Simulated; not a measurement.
# H8OSiSn: reaction (ligand exchange), part 3 of 3

Aim: the minimum-energy path and barrier of the reaction (ligand exchange). The ends are relaxed first, then joined by a nudged elastic band. Meant to form: Sn1–Si7, H11–H2; to break: Sn1–H2, H11–Si7. The start is a guess near the saddle point, from which both ends are pulled out.

RKS PBE0/def2-mTZVP. Earlier steps stand in the parts before.

## 8. Nudged elastic band

crystal.atoms is end A as relaxed above, and neb.final_atoms is end B, turned to lie on A. With 7 inner images the band has 9 in all. The start path is listed, through a guess of the saddle.

input.yaml

```yaml
crystal:
  periodic: [false, false, false]
  atoms:
    - { symbol: Sn, position_ang: [0.7355, -0.125701, -0.237751] }
    - { symbol: H, position_ang: [1.2181, -0.192206, 1.404998] }
    - { symbol: H, position_ang: [2.06841, -0.129319, -1.299346] }
    - { symbol: H, position_ang: [-0.312012, 1.203909, -0.515125] }
    - { symbol: O, position_ang: [-0.224339, -1.799399, -0.698843] }
    - { symbol: H, position_ang: [-1.127473, -1.812561, -0.36323] }
    - { symbol: Si, position_ang: [-3.380403, 0.135241, 1.648926] }
    - { symbol: H, position_ang: [-3.039984, -0.780136, 0.524587] }
    - { symbol: H, position_ang: [-4.358732, -0.534519, 2.542334] }
    - { symbol: H, position_ang: [-3.95929, 1.386686, 1.098947] }
    - { symbol: H, position_ang: [-2.138277, 0.445006, 2.404802] }
basis:
  gaussian: { orbitals: def2-mTZVP }
hamiltonian:
  xc: pbe0
neb:
  order_check: false
  images: 7
  f_tol: 0.03
  max_iterations: 60
  final_atoms:
    - { symbol: Sn, position_ang: [-0.61755785, -0.23016596, -0.53217481] }
    - { symbol: H, position_ang: [0.17900951, 0.76652156, 3.42158926] }
    - { symbol: H, position_ang: [0.79729106, 0.08850232, 0.3735706] }
    - { symbol: H, position_ang: [-0.65037367, 0.71196812, -1.97174113] }
    - { symbol: O, position_ang: [-0.36376463, -2.13781921, -1.04779903] }
    - { symbol: H, position_ang: [-1.00203302, -2.43957783, -1.70345679] }
    - { symbol: Si, position_ang: [-2.78878619, -0.00508232, 0.82960492] }
    - { symbol: H, position_ang: [-3.94482661, -0.44195281, -0.00041665] }
    - { symbol: H, position_ang: [-2.72582678, -0.8476337, 2.05268746] }
    - { symbol: H, position_ang: [-2.9983765, 1.41448972, 1.22808169] }
    - { symbol: H, position_ang: [-0.40325533, 0.9177511, 3.86035348] }
  initial_path:
    images:
      - { positions_ang: [[0.7355, -0.125701, -0.237751], [1.2181, -0.192206, 1.404998], [2.06841, -0.129319, -1.299346], [-0.312012, 1.203909, -0.515125], [-0.224339, -1.799399, -0.698843], [-1.127473, -1.812561, -0.36323], [-3.380403, 0.135241, 1.648926], [-3.039984, -0.780136, 0.524587], [-4.358732, -0.534519, 2.542334], [-3.95929, 1.386686, 1.098947], [-2.138277, 0.445006, 2.404802]] }
      - { positions_ang: [[0.54962109, -0.09048936, -0.18140656], [0.91708557, -0.144057, 1.57311307], [1.95793805, -0.08876807, -1.12674627], [-0.44532431, 1.26096547, -0.52958826], [-0.39946348, -1.74635688, -0.69082293], [-1.18745626, -1.87493012, -0.2456679], [-3.19920957, 0.10025809, 1.46129529], [-3.14185692, -0.81362412, 0.41223364], [-3.94150598, -0.5139963, 2.47865426], [-3.77252497, 1.37550137, 1.02620466], [-1.85580321, 0.33249792, 2.33303]] }
      - { positions_ang: [[0.36374217, -0.05527772, -0.12506212], [0.61607114, -0.095908, 1.74122814], [1.84746609, -0.04821714, -0.95414653], [-0.57863662, 1.31802194, -0.54405153], [-0.57458796, -1.69331476, -0.68280286], [-1.24743952, -1.93729923, -0.12810581], [-3.01801615, 0.06527518, 1.27366459], [-3.24372985, -0.84711225, 0.29988028], [-3.52427995, -0.49347361, 2.41497452], [-3.58575994, 1.36431675, 0.95346232], [-1.57332943, 0.21998983, 2.26125799]] }
      - { positions_ang: [[0.17786326, -0.02006608, -0.06871767], [0.31505671, -0.04775899, 1.90934321], [1.73699414, -0.00766621, -0.7815468], [-0.71194893, 1.37507841, -0.55851479], [-0.74971243, -1.64027263, -0.67478279], [-1.30742279, -1.99966835, -0.01054371], [-2.83682272, 0.03029227, 1.08603388], [-3.34560277, -0.88060037, 0.18752693], [-3.10705393, -0.47295091, 2.35129478], [-3.39899491, 1.35313212, 0.88071998], [-1.29085564, 0.10748175, 2.18948599]] }
      - { positions_ang: [[-0.00801566, 0.01514556, -0.01237323], [0.01404229, 0.00039001, 2.07745827], [1.62652219, 0.03288471, -0.60894707], [-0.84526124, 1.43213488, -0.57297805], [-0.92483691, -1.58723051, -0.66676271], [-1.36740605, -2.06203746, 0.10701839], [-2.65562929, -0.00469063, 0.89840317], [-3.44747569, -0.9140885, 0.07517357], [-2.6898279, -0.45242822, 2.28761504], [-3.21222988, 1.3419475, 0.80797763], [-1.00838185, -0.00502634, 2.11771399]] }
      - { positions_ang: [[-0.16040121, -0.04618232, -0.14232363], [0.05528409, 0.1919229, 2.41349102], [1.41921441, 0.04678912, -0.36331765], [-0.79653935, 1.25209319, -0.92266882], [-0.78456884, -1.72487768, -0.76202179], [-1.27606279, -2.15642256, -0.34560041], [-2.68891851, -0.00478856, 0.88120361], [-3.57181342, -0.79605458, 0.05627601], [-2.69882762, -0.55122959, 2.22888315], [-3.15876653, 1.36008305, 0.91300365], [-0.85710022, 0.22566802, 2.55337386]] }
      - { positions_ang: [[-0.31278676, -0.1075102, -0.27227402], [0.0965259, 0.38345578, 2.74952377], [1.21190663, 0.06069352, -0.11768823], [-0.74781746, 1.0720515, -1.27235959], [-0.64430077, -1.86252486, -0.85728087], [-1.18471953, -2.25080765, -0.7982192], [-2.72220774, -0.00488648, 0.86400405], [-3.69615115, -0.67802065, 0.03737846], [-2.70782734, -0.65003096, 2.17015125], [-3.10530319, 1.37821861, 1.01802966], [-0.70581859, 0.45636238, 2.98903373]] }
      - { positions_ang: [[-0.4651723, -0.16883808, -0.40222441], [0.1377677, 0.57498867, 3.08555651], [1.00459884, 0.07459792, 0.12794119], [-0.69909556, 0.89200981, -1.62205036], [-0.5040327, -2.00017203, -0.95253995], [-1.09337628, -2.34519274, -1.25083799], [-2.75549696, -0.0049844, 0.84680449], [-3.82048888, -0.55998673, 0.01848091], [-2.71682706, -0.74883233, 2.11141935], [-3.05183984, 1.39635417, 1.12305567], [-0.55453696, 0.68705674, 3.4246936]] }
      - { positions_ang: [[-0.61755785, -0.23016596, -0.53217481], [0.17900951, 0.76652156, 3.42158926], [0.79729106, 0.08850232, 0.3735706], [-0.65037367, 0.71196812, -1.97174113], [-0.36376463, -2.13781921, -1.04779903], [-1.00203302, -2.43957783, -1.70345679], [-2.78878619, -0.00508232, 0.82960492], [-3.94482661, -0.44195281, -0.00041665], [-2.72582678, -0.8476337, 2.05268746], [-2.9983765, 1.41448972, 1.22808169], [-0.40325533, 0.9177511, 3.86035348]] }
```

On the command line:

```sh
> dft run input.yaml --threads 2 --pin off --max-ram 3072MiB --backend cpu --events-out ev --progress --plain --runs-dir out
```

What it wrote:

```text
Warning: RAYON_NUM_THREADS=2 ignored (pool sized by the plan → 2); use --threads N
Engine: dft, aarch64-unknown-linux-gnu
Functional definition: PBE0
  parameter a = 0.25
  parameter kappa = 0.804
  parameter beta = 0.06672455060314922
  exchange = (1 - a)*pbe_x(kappa = kappa, mu = beta*pi^2/3) + a*exact_x
  correlation = pbe_c(beta = beta)
1220 factors; integrals over basis functions are off by at most 6.0e-4 eV
mean field evaluation 1: about -15875.0364 eV, gradient 5.7e1 eV
mean field evaluation 2: about -15851.2547 eV, gradient 1.2e2 eV
mean field evaluation 4: about -15880.5246 eV, gradient 2.3e0 eV
mean field evaluation 8: about -15880.5799 eV, gradient 1.5e-1 eV
mean field evaluation 16: about -15880.5799 eV, gradient 2.8e-5 eV
mean field -15880.57994812 eV, -583.6005488497 hartree, gradient 2.8e-5 eV, S^2 0.000000; 0 other end points of the search recorded, 0 dependent functions left out
[... 3 lines left out ...]
mean field -15880.65155776 eV, -583.6031804556 hartree, gradient 4.0e-5 eV, S^2 0.000000; 0 other end points of the search recorded, 0 dependent functions left out
[... 2 lines left out ...]
NEB end point (image 0): max|allowed force component| = 1.584e-2 eV/Å (the criterion of neb.relax_end_points is 1.000e-2)
NEB end point (image 8): max|allowed force component| = 1.648e-2 eV/Å (the criterion of neb.relax_end_points is 1.000e-2)
[... 2 lines left out ...]
mean field -15880.02736386 eV, -583.5802417527 hartree, gradient 3.4e-5 eV, S^2 0.000000; 0 other end points of the search recorded, 0 dependent functions left out
[... 3 lines left out ...]
mean field -15878.86887489 eV, -583.5376680683 hartree, gradient 2.7e-5 eV, S^2 0.000000; 0 other end points of the search recorded, 0 dependent functions left out
[... 4 lines left out ...]
mean field -15877.35281518 eV, -583.4819539015 hartree, gradient 8.6e-6 eV, S^2 0.000000; 0 other end points of the search recorded, 0 dependent functions left out
[... 4 lines left out ...]
mean field -15875.72931558 eV, -583.4222913916 hartree, gradient 4.3e-5 eV, S^2 0.000000; 2 other end points of the search recorded, 0 dependent functions left out
[... 3 lines left out ...]
mean field -15876.51449838 eV, -583.4511463275 hartree, gradient 1.4e-5 eV, S^2 0.000000; 0 other end points of the search recorded, 0 dependent functions left out
[... 4 lines left out ...]
mean field -15874.27749932 eV, -583.3689381284 hartree, gradient 1.0e-5 eV, S^2 0.000000; 0 other end points of the search recorded, 0 dependent functions left out
[... 3 lines left out ...]
mean field -15878.03064687 eV, -583.5068637566 hartree, gradient 3.8e-5 eV, S^2 0.000000; 0 other end points of the search recorded, 0 dependent functions left out
[... from here on, the SCF cycles and remarks between the steps are left out, and one step in 5 is shown ...]
NEB iter   1: max|band force component| = 3.942e1 eV/Å  barrier→ = 6.3024 eV  barrier← = 6.3741 eV  Δτ_max = 0.2000 Å  (253 SCF iters)
NEB iter   2: max|band force component| = 3.790e0 eV/Å  barrier→ = 3.8539 eV  barrier← = 3.9255 eV  Δτ_max = 0.2000 Å  (220 SCF iters)
NEB iter   5: max|band force component| = 8.156e-1 eV/Å  barrier→ = 1.8731 eV  barrier← = 1.9447 eV  Δτ_max = 0.2000 Å  (199 SCF iters)
NEB iter  10: max|band force component| = 1.168e0 eV/Å  barrier→ = 2.0012 eV  barrier← = 2.0729 eV  CI = image 4  Δτ_max = 0.1992 Å  (193 SCF iters)
NEB iter  15: max|band force component| = 1.563e0 eV/Å  barrier→ = 1.7433 eV  barrier← = 1.8149 eV  CI = image 3  Δτ_max = 0.2000 Å  (197 SCF iters)
NEB iter  20: max|band force component| = 1.478e0 eV/Å  barrier→ = 1.7368 eV  barrier← = 1.8085 eV  CI = image 3  Δτ_max = 0.2000 Å  (199 SCF iters)
NEB iter  25: max|band force component| = 1.847e0 eV/Å  barrier→ = 1.7621 eV  barrier← = 1.8337 eV  CI = image 3  Δτ_max = 0.2000 Å  (199 SCF iters)
NEB iter  30: max|band force component| = 1.272e0 eV/Å  barrier→ = 1.8922 eV  barrier← = 1.9638 eV  CI = image 4  Δτ_max = 0.1997 Å  (200 SCF iters)
NEB iter  35: max|band force component| = 1.192e0 eV/Å  barrier→ = 1.6124 eV  barrier← = 1.6841 eV  CI = image 4  Δτ_max = 0.1999 Å  (193 SCF iters)
NEB iter  40: max|band force component| = 2.652e0 eV/Å  barrier→ = 3.0961 eV  barrier← = 3.1677 eV  CI = image 4  Δτ_max = 0.2000 Å  (195 SCF iters)
NEB iter  45: max|band force component| = 7.858e-1 eV/Å  barrier→ = 2.9538 eV  barrier← = 3.0254 eV  CI = image 4  Δτ_max = 0.1952 Å  (191 SCF iters)
NEB iter  50: max|band force component| = 1.667e-1 eV/Å  barrier→ = 2.8427 eV  barrier← = 2.9143 eV  CI = image 4  Δτ_max = 0.1511 Å  (196 SCF iters)
NEB iter  55: max|band force component| = 7.853e-2 eV/Å  barrier→ = 2.8067 eV  barrier← = 2.8783 eV  CI = image 4  Δτ_max = 0.0754 Å  (184 SCF iters)
NEB iter  60: max|band force component| = 5.414e-2 eV/Å  barrier→ = 2.7704 eV  barrier← = 2.8420 eV  CI = image 4  Δτ_max = 0.0756 Å  (187 SCF iters)
[...]
this run last wrote the band of iteration 60 to <dir>
Error: NEB band did not converge after 60 iterations: max|band force component| = 5.41e-2 eV/Å (threshold 3.0e-2); raise `neb.max_iterations` in a new run, which can start from the last band evaluated (`neb.initial_path`, with `crystal.atoms` and `neb.final_atoms` set to its first and last images), add images, or start from endpoints closer to local minima. Where this run's directory can be resumed (`checkpoint.write`), a resume goes on for up to `neb.max_iterations` more; to start a new run from the last band, take its images' positions from the `neb_iteration` event of iteration 60 (`data.images[].positions_ang`), in the event stream of the run that computed that iteration (not this run's, if it was resumed behind it). With `checkpoint.write`, `steps/00-neb/state/checkpoint.json` in the run directory holds the last saved band, under `neb.evaluated.images[].positions_ang` (a band under a hybrid functional on support functions is neither saved nor resumed: `neb.initial_path` says where its path is): check the last entry of `neb.iterations` there, which is earlier than 60 if that iteration was not saved or its write failed. If the band's step has no `state` directory and holds `state.next`, a write was cut short, and the file is under `state.next` instead (behind a loss of power it can be under `state.prev`)
this run wrote the band of iteration 60 to <dir> as well, whether or not its events were kept: a new run's `neb.initial_path` can list its `images[].positions_ang`
a run's events are kept only if it was started with --events-out <file>, and are in that file
```

It took 25 min on 2 threads of Arm Neoverse V1, shared host; peak memory 0.25 GiB.

## 9. Images and barrier

The run ended unconverged after 60 band iterations. The table shows its last band, which is no minimum-energy path. The 7 inner images lie between the fixed ends 0 and 8. Energy is taken from image 0, and the path length is the program's own coordinate along the band.

```tsv
image	path (Å)	energy (eV)	Sn1–Si7 (Å)	H11–H2 (Å)	Sn1–H2 (Å)	H11–Si7 (Å)	band force (eV/Å)
0	0.000	0.0000	4.54	3.56	1.71	1.49	-
1	1.904	-0.0006	4.76	3.35	1.71	1.49	0.011
2	3.808	-0.0517	4.39	3.31	1.70	1.49	0.027
3	5.712	0.1284	3.83	2.06	1.71	1.48	0.054
4*	7.618	2.7704	2.93	1.20	2.00	1.87	0.048
5	9.115	0.0607	2.58	0.75	2.85	2.84	0.020
6	10.612	-0.0728	2.57	0.75	3.61	3.87	0.016
7	12.110	-0.0717	2.57	0.74	4.04	3.94	0.001
8	13.607	-0.0716	2.57	0.74	4.15	3.97	-
```

The star marks the climbing image.

image, energy (eV) and a bar:
```
        0      0.000 #
        1     -0.001 #
        2     -0.052 
        3      0.128 ##
        4      2.770 ##############################
        5      0.061 #
        6     -0.073 
        7     -0.072 
        8     -0.072
```

How the highest energy settled:

```tsv
iteration	highest image above image 0 (eV)	largest band force (eV/Å)
1	6.3024	39.416
6	2.0435	1.270
11	1.7367	1.492
16	2.0714	1.485
21	2.0668	1.615
26	1.9009	1.532
31	1.6401	1.304
36	1.5270	1.704
41	2.7299	2.486
46	2.8666	0.391
51	2.8351	0.197
56	2.7988	0.073
60	2.7704	0.054
```

The band as a trajectory file:

```xyz
11
image=0 dE=0.0000
Sn    0.736   -0.126   -0.238
H     1.218   -0.192    1.405
H     2.068   -0.129   -1.299
H    -0.312    1.204   -0.515
O    -0.224   -1.799   -0.699
H    -1.127   -1.813   -0.363
Si   -3.380    0.135    1.649
H    -3.040   -0.780    0.525
H    -4.359   -0.535    2.542
H    -3.959    1.387    1.099
H    -2.138    0.445    2.405
11
image=1 dE=-0.0006
Sn    0.884   -0.148   -0.246
H     1.040    0.127    1.438
H     2.324   -0.749   -0.932
H     0.313    1.258   -1.043
O    -0.411   -1.623   -0.539
H    -1.328   -1.342   -0.445
Si   -3.471    0.056    1.663
H    -3.350   -0.660    0.362
H    -3.717   -0.929    2.745
H    -4.598    1.019    1.582
H    -2.205    0.788    1.926
11
image=2 dE=-0.0517
Sn    0.749   -0.053   -0.119
H     0.981    0.684    1.398
H     2.063   -1.056   -0.568
H     0.379    1.073   -1.355
O    -0.841   -1.210    0.185
H    -1.126   -1.669   -0.613
Si   -3.325   -0.008    1.509
H    -3.724   -0.507    0.168
H    -2.841   -1.112    2.372
H    -4.531    0.592    2.149
H    -2.303    1.064    1.387
11
image=3 dE=0.1284
Sn    0.464    0.009   -0.071
H     0.130    1.238    1.068
H     1.858   -0.820    0.442
H     0.431    0.672   -1.646
O    -0.948   -1.408   -0.073
H    -1.303   -1.558   -0.958
Si   -3.018   -0.096    1.533
H    -3.695   -0.428    0.254
H    -2.604   -1.316    2.267
H    -3.959    0.681    2.382
H    -1.877    0.823    1.311
11
image=4 dE=2.7704
Sn   -0.056   -0.085    0.067
H    -0.108    1.506    1.276
H     1.198   -0.782    0.965
H    -0.132    0.992   -1.246
O    -0.817   -1.809   -0.653
H    -1.466   -1.680   -1.356
Si   -2.657   -0.199    1.410
H    -3.545   -0.308    0.220
H    -2.570   -1.501    2.123
H    -3.252    0.812    2.335
H    -1.114    0.850    1.368
11
image=5 dE=0.0607
Sn   -0.426   -0.383    0.034
H     0.027    1.807    1.799
H     0.954   -0.801    0.954
H    -0.115    0.993   -0.951
O    -0.663   -1.963   -1.154
H    -1.434   -1.856   -1.722
Si   -2.697   -0.356    1.261
H    -3.734   -0.360    0.192
H    -2.792   -1.611    2.050
H    -2.976    0.794    2.168
H    -0.664    1.533    1.880
11
image=6 dE=-0.0728
Sn   -0.579   -0.480   -0.133
H     0.366    1.592    2.671
H     0.750   -0.863    0.871
H    -0.269    0.952   -1.034
O    -0.594   -2.017   -1.400
H    -1.247   -1.918   -2.102
Si   -2.842   -0.391    1.089
H    -3.943   -0.506    0.094
H    -2.949   -1.511    2.061
H    -2.992    0.899    1.817
H    -0.221    2.040    2.576
11
image=7 dE=-0.0717
Sn   -0.586   -0.382   -0.373
H     0.234    1.171    3.267
H     0.805   -0.470    0.616
H    -0.413    0.864   -1.547
O    -0.533   -2.133   -1.322
H    -1.186   -2.196   -2.027
Si   -2.796   -0.200    0.933
H    -3.939   -0.417    0.005
H    -2.845   -1.223    2.010
H    -2.925    1.153    1.541
H    -0.335    1.630    3.408
11
image=8 dE=-0.0716
Sn   -0.618   -0.230   -0.532
H     0.179    0.767    3.422
H     0.797    0.089    0.374
H    -0.650    0.712   -1.972
O    -0.364   -2.138   -1.048
H    -1.002   -2.440   -1.703
Si   -2.789   -0.005    0.830
H    -3.945   -0.442    0.000
H    -2.726   -0.848    2.053
H    -2.998    1.414    1.228
H    -0.403    0.918    3.860
```

## 10. Another band, settings changed

crystal.atoms is end A as relaxed above, and neb.final_atoms is end B, turned to lie on A. With 7 inner images the band has 9 in all. The start path is listed, through a guess of the saddle.

Edit input.yaml of step 8 so:

```diff
@@ -21,4 +21,4 @@
   images: 7
-  f_tol: 0.03
-  max_iterations: 60
+  f_tol: 0.2
+  max_iterations: 53
   final_atoms:
```

On the command line:

```sh
> dft run input.yaml --threads 2 --pin off --max-ram 3072MiB --backend cpu --events-out ev --progress --plain --runs-dir out
```

What it wrote, shortened:

```text
Warning: RAYON_NUM_THREADS=2 ignored (pool sized by the plan → 2); use --threads N
[...]
[... 1 set-up line as earlier in the session ...]
[...]
1220 factors; integrals over basis functions are off by at most 6.0e-4 eV
[...]
mean field -15880.57994812 eV, -583.6005488497 hartree, gradient 2.8e-5 eV, S^2 0.000000; 0 other end points of the search recorded, 0 dependent functions left out
[...]
reference -15880.57999154 eV, -583.6005504453 hartree; 26, 26 occupied and 80, 80 virtual orbitals, 1220 factors
[...]
reference -15878.03068873 eV, -583.5068652952 hartree; 26, 26 occupied and 80, 80 virtual orbitals, 1220 factors
NEB iter   1: max|band force component| = 3.942e1 eV/Å  barrier→ = 6.3024 eV  barrier← = 6.3741 eV  Δτ_max = 0.2000 Å  (253 SCF iters)
[...]
NEB iter   3: max|band force component| = 5.702e0 eV/Å  barrier→ = 3.2734 eV  barrier← = 3.3450 eV  Δτ_max = 0.1019 Å  (205 SCF iters)
NEB iter   4: max|band force component| = 1.654e0 eV/Å  barrier→ = 2.5240 eV  barrier← = 2.5956 eV  Δτ_max = 0.2000 Å  (201 SCF iters)
```

## 11. More of the same log: band between the two ends

The log, continued, shortened:

```text
NEB iter   5: max|band force component| = 8.133e-1 eV/Å  barrier→ = 1.8700 eV  barrier← = 1.9416 eV  Δτ_max = 0.2000 Å  (200 SCF iters)
[...]
NEB iter  16: max|band force component| = 1.549e0 eV/Å  barrier→ = 2.0558 eV  barrier← = 2.1274 eV  CI = image 4  Δτ_max = 0.1987 Å  (200 SCF iters)
[...]
NEB iter  27: max|band force component| = 1.370e0 eV/Å  barrier→ = 1.8872 eV  barrier← = 1.9588 eV  CI = image 3  Δτ_max = 0.2000 Å  (182 SCF iters)
[...]
Atom 7 at    -3.354086    -1.176571     0.582975 Å, force     0.022014     0.023231    -0.005640 eV/Å
Atom 8 at    -2.600075    -0.797388     2.863179 Å, force    -0.012814    -0.002751    -0.022643 eV/Å
Atom 9 at    -3.503650     1.038222     1.556714 Å, force    -0.014281    -0.012800     0.020335 eV/Å
Atom 10 at    -1.084089     0.652386     1.466066 Å, force    -0.125278    -0.087006     0.034456 eV/Å
Dipole moment:    -0.012788     0.252824    -0.105407 e Å
this run last wrote the band of iteration 49 to <dir>
```

It took 20 min on 2 threads of Arm Neoverse V1, shared host; peak memory 0.25 GiB.

## 12. The band, image by image

Images 0 and 8 are the ends. Energies count from image 0; the path length is the program's own measure over all atoms.

```tsv
image	path (Å)	energy (eV)	Sn1–Si7 (Å)	H11–H2 (Å)	Sn1–H2 (Å)	H11–Si7 (Å)	band force (eV/Å)
0	0.000	0.0000	4.54	3.56	1.71	1.49	-
1	1.665	-0.0002	4.68	3.20	1.71	1.49	0.004
2	3.331	0.0040	4.59	2.77	1.71	1.49	0.032
3	4.995	0.4059	3.89	1.91	1.72	1.48	0.115
4*	6.657	2.8476	3.02	1.25	1.98	1.82	0.091
5	8.087	0.0691	2.59	0.75	2.82	2.70	0.122
6	9.517	-0.0659	2.58	0.74	3.54	3.58	0.010
7	10.947	-0.0714	2.57	0.74	3.98	3.85	0.007
8	12.378	-0.0716	2.57	0.74	4.15	3.97	-
```

The star marks the climbing image.

image, energy (eV) and a bar:
```
        0      0.000 #
        1      0.000 #
        2      0.004 #
        3      0.406 #####
        4      2.848 ##############################
        5      0.069 #
        6     -0.066 
        7     -0.071 
        8     -0.072
```

## 13. Results

The summary covers parts 1 to 3.

| quantity | value |
| --- | --- |
| end A | 15 moves, 0.230 eV lower |
| end B | 11 moves, 0.173 eV lower |
| first band: band | not converged after 60 iterations |
| first band: highest image of the last band | 2.77 eV above image 0 (no barrier of the system) |
| second band | top 2.848 eV above image 0, 49 iterations, 7 inner images |
| time, first and second band | 25 min and 20 min |

In words: In the first band: the band did not converge, so no barrier can be quoted. Its largest force still stood at 0.05 eV/Å, against a threshold of 0.03. By distance, end A alone has Sn1–H2, Si7–H11 and end B alone has Sn1–Si7, H2–H11. As for the second band: the force threshold is loose, so the band stops early.
